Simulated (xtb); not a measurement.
# C3H11GaSi (SMILES C[CH2][GaH][CH2][SiH3]): GFN1-xTB

Aim: the vertical ionisation energy of C3H11GaSi at GFN1-xTB, from 2 runs. 

Program for the calculation: xtb 6.7.1.

7 further runs of the same task are left out: 7 set aside as unsound or not needed.

## (1) The molecule

The species is C3H11GaSi (16 atoms), meant as a singlet with charge 0. As SMILES, `C[CH2][GaH][CH2][SiH3]`. Geometry: a GFN2-xTB relaxation, a rough one for these elements and not checked as a minimum. This is one conformer, not always the lowest.

Bond lengths: C1–C2 1.535 Å, C2–Ga3 2.055 Å, Ga3–C4 2.045 Å, C4–Si5 1.897 Å, C1–H6 1.091 Å, C1–H7 1.091 Å, C1–H8 1.091 Å, C2–H9 1.099 Å, C2–H10 1.099 Å, Ga3–H11 1.617 Å, C4–H12 1.095 Å, C4–H13 1.096 Å, Si5–H14 1.471 Å, Si5–H15 1.471 Å, Si5–H16 1.469 Å. Some angles: C1–C2–Ga3 112.7°, C2–Ga3–C4 127.9°, Ga3–C4–Si5 113.1°, C1–C2–H9 109.5°, C1–C2–H10 108.7°, Ga3–C2–H9 109.6°, Ga3–C2–H10 109.7°, C2–C1–H6 110.7°, C2–C1–H7 111.0°, C2–C1–H8 110.8°.

## (2) Energy and forces at GFN1-xTB

.CHRG reads:

```
0
```

.UHF reads:

```
0
```

coord reads:

```
$coord angs
     0.7060200     1.7220100    -1.2226900  C
     1.4842900     1.1516200    -0.0286100  C
     1.1939700    -0.8679400     0.2133100  Ga
    -0.5348700    -1.8358300     0.7190600  C
    -2.0694000    -0.7267000     0.6089100  Si
    -0.3600400     1.5105300    -1.1237000  H
     0.8320100     2.8038200    -1.2897200  H
     1.0540700     1.2809300    -2.1580800  H
     2.5559700     1.3570100    -0.1580400  H
     1.1714000     1.6826700     0.8809900  H
     2.4730200    -1.8357900     0.0098500  H
    -0.6510600    -2.7144600     0.0755400  H
    -0.4254600    -2.2140300     1.7416700  H
    -2.3296300    -0.3843700    -0.7980500  H
    -1.8611000     0.5056400     1.3842900  H
    -3.2391800    -1.4351200     1.1452600  H
$end
```

The run is started by

```console
$ xtb --grad --json --gfn 1 -- coord | tee run.log
```

Output:

```text
* xtb version 6.7.1
[...]
          :  # basis functions                  54          :
[...]
          :  # electrons                        30          :
[...]
          :  Hamiltonian                  GFN1-xTB          :
[...]
          :  net charge                          0          :
          :  unpaired electrons                  0          :
[...]
   *** convergence criteria satisfied after 9 iterations ***
[...]
         ::                     SUMMARY                     ::
         :::::::::::::::::::::::::::::::::::::::::::::::::::::
         :: total energy             -15.416482293033 Eh    ::
         :: gradient norm              0.029194381740 Eh/a0 ::
         :: HOMO-LUMO gap              5.294710851262 eV    ::
         ::.................................................::
         :: SCC energy               -15.586077112083 Eh    ::
         :: -> electrostatic           0.008947140657 Eh    ::
         :: repulsion energy           0.175340093321 Eh    ::
         :: dispersion energy         -0.005745274271 Eh    ::
         :: halogen bond corr.         0.000000000000 Eh    ::
         :: add. restraining           0.000000000000 Eh    ::
         :: total charge               0.000000000000 e     ::
         :::::::::::::::::::::::::::::::::::::::::::::::::::::
[...]
        15        2.0000           -0.4039986             -10.9934 (HOMO)
        16                         -0.2094216              -5.6987 (LUMO)
[...]
     #   Z sym  total        # sym  WBO       # sym  WBO       # sym  WBO
 ---------------------------------------------------------------------------
     1   6 C    3.998 --     2 C    1.010     7 H    0.983     8 H    0.977
                             6 H    0.970
     2   6 C    3.949 --     1 C    1.010     9 H    0.951    10 H    0.949
                             3 Ga   0.846     4 C    0.104
     3  31 Ga   2.868 --     2 C    0.846    11 H    0.825     4 C    0.776
                             5 Si   0.133
     4   6 C    3.932 --     5 Si   1.147    12 H    0.895    13 H    0.890
                             3 Ga   0.776     2 C    0.104
     5  14 Si   4.185 --     4 C    1.147    16 H    0.928    14 H    0.915
                            15 H    0.913     3 Ga   0.133
     6   1 H    1.007 --     1 C    0.970
     7   1 H    1.009 --     1 C    0.983
     8   1 H    1.006 --     1 C    0.977
[...]
          | TOTAL ENERGY              -15.416482293033 Eh   |
          | GRADIENT NORM               0.029194381740 Eh/α |
          | HOMO-LUMO GAP               5.294710851262 eV   |
           -------------------------------------------------
[...]
```

Standard error:

```text
normal termination of xtb
```

Run time: 0.038 s. Hardware: 1 thread of Intel Xeon 6975P-C (Granite Rapids), shared host.

## (3) The doublet cation at the same level

.CHRG reads:

```
1
```

.UHF reads:

```
1
```

coord reads:

```
$coord
      1.334184438508      3.254127283867     -2.310549235319  c
      2.804901589521      2.176246399642     -0.054065064426  c
      2.256276301019     -1.640168892608      0.403097479644  ga
     -1.010757812279     -3.469215911372      1.358826467173  c
     -3.910599242301     -1.373263974766      1.150673134546  si
     -0.680376993910      2.854488003031     -2.123485246242  h
      1.572271032950      5.298451902748     -2.437217577452  h
      1.991903616184      2.420606884817     -4.078180155032  h
      4.830083282760      2.564377248378     -0.298652316736  h
      2.213625182387      3.179785458124      1.664829818534  h
      4.673330500722     -3.469140322327      0.018613802328  h
     -1.230325090699     -5.129585976252      0.142749911454  h
     -0.804002876983     -4.183910331705      3.291279299477  h
     -4.402362671712     -0.726354030522     -1.508095933758  h
     -3.516969290541      0.955521117656      2.615928977058  h
     -6.121163068365     -2.711983755973      2.164227741489  h
$end
```

The run is started by

```console
$ xtb --grad --json --gfn 1 -- coord > run.log
```

Output:

```text
* xtb version 6.7.1
[...]
          :  # basis functions                  54          :
[...]
          :  # electrons                        29          :
[...]
          :  Hamiltonian                  GFN1-xTB          :
[...]
          :  net charge                          1          :
          :  unpaired electrons                  1          :
[...]
   *** convergence criteria satisfied after 17 iterations ***
[...]
         ::                     SUMMARY                     ::
         :::::::::::::::::::::::::::::::::::::::::::::::::::::
         :: total energy             -14.920526499208 Eh    ::
         :: gradient norm              0.047331084275 Eh/a0 ::
         :: HOMO-LUMO gap              5.471194352571 eV    ::
         ::.................................................::
         :: SCC energy               -15.090121318253 Eh    ::
         :: -> electrostatic           0.086676872513 Eh    ::
         :: repulsion energy           0.175340093317 Eh    ::
         :: dispersion energy         -0.005745274271 Eh    ::
         :: halogen bond corr.         0.000000000000 Eh    ::
         :: add. restraining           0.000000000000 Eh    ::
         :: total charge               1.000000000001 e     ::
         :::::::::::::::::::::::::::::::::::::::::::::::::::::
[...]
        15        1.1841           -0.5864248             -15.9574 (HOMO)
        16                         -0.3853621             -10.4862 (LUMO)
[...]
     #   Z sym  total        # sym  WBO       # sym  WBO       # sym  WBO
 ---------------------------------------------------------------------------
     1   6 c    3.976 --     2 c    1.041     8 h    0.965     6 h    0.957
                             7 h    0.926
     2   6 c    3.755 --     1 c    1.041    10 h    0.938     9 h    0.932
                             3 ga   0.674
     3  31 ga   2.606 --    11 h    0.772     4 c    0.676     2 c    0.674
                             5 si   0.142
     4   6 c    3.696 --     5 si   1.010    12 h    0.892    13 h    0.890
                             3 ga   0.676
     5  14 si   3.948 --     4 c    1.010    14 h    0.895    15 h    0.893
                            16 h    0.860     3 ga   0.142
     6   1 h    0.999 --     1 c    0.957
     7   1 h    0.972 --     1 c    0.926
     8   1 h    0.995 --     1 c    0.965
[...]
          | TOTAL ENERGY              -14.920526499208 Eh   |
          | GRADIENT NORM               0.047331084275 Eh/α |
          | HOMO-LUMO GAP               5.471194352571 eV   |
           -------------------------------------------------
[...]
```

Standard error:

```text
normal termination of xtb
```

Run time: 0.042 s. Hardware: 1 thread of Intel Xeon 6975P-C (Granite Rapids), shared host.

## (4) Summary of results

At GFN1-xTB:

| quantity | value |
| --- | --- |
| singlet C3H11GaSi: total energy | -15.41648 Eh |
| singlet C3H11GaSi: dipole moment | 0.47 D |
| singlet C3H11GaSi: HOMO energy | -10.99 eV |
| singlet C3H11GaSi: LUMO energy | -5.70 eV |
| singlet C3H11GaSi: HOMO–LUMO gap | 5.29 eV |
| singlet C3H11GaSi: dispersion energy | -15.08 kJ/mol |
| singlet C3H11GaSi: largest force on an atom | 1.006 eV/Å |
| doublet cation: total energy | -14.92053 Eh |
| doublet cation: HOMO energy (partly filled) | -15.96 eV |
| doublet cation: LUMO energy | -10.49 eV |
| doublet cation: dispersion energy | -15.08 kJ/mol |
| doublet cation: largest force on an atom | 1.319 eV/Å |
| vertical ionisation energy (to the doublet cation) | 13.496 eV |

Removing an electron at fixed nuclei costs 13.50 eV (311 kcal/mol). The largest force (singlet C3H11GaSi) is 1.01 eV/Å: the shape isn't a stationary point for this species at this level. xTB total energies overstate such differences by several eV unless an empirical shift is taken off; none is applied here.
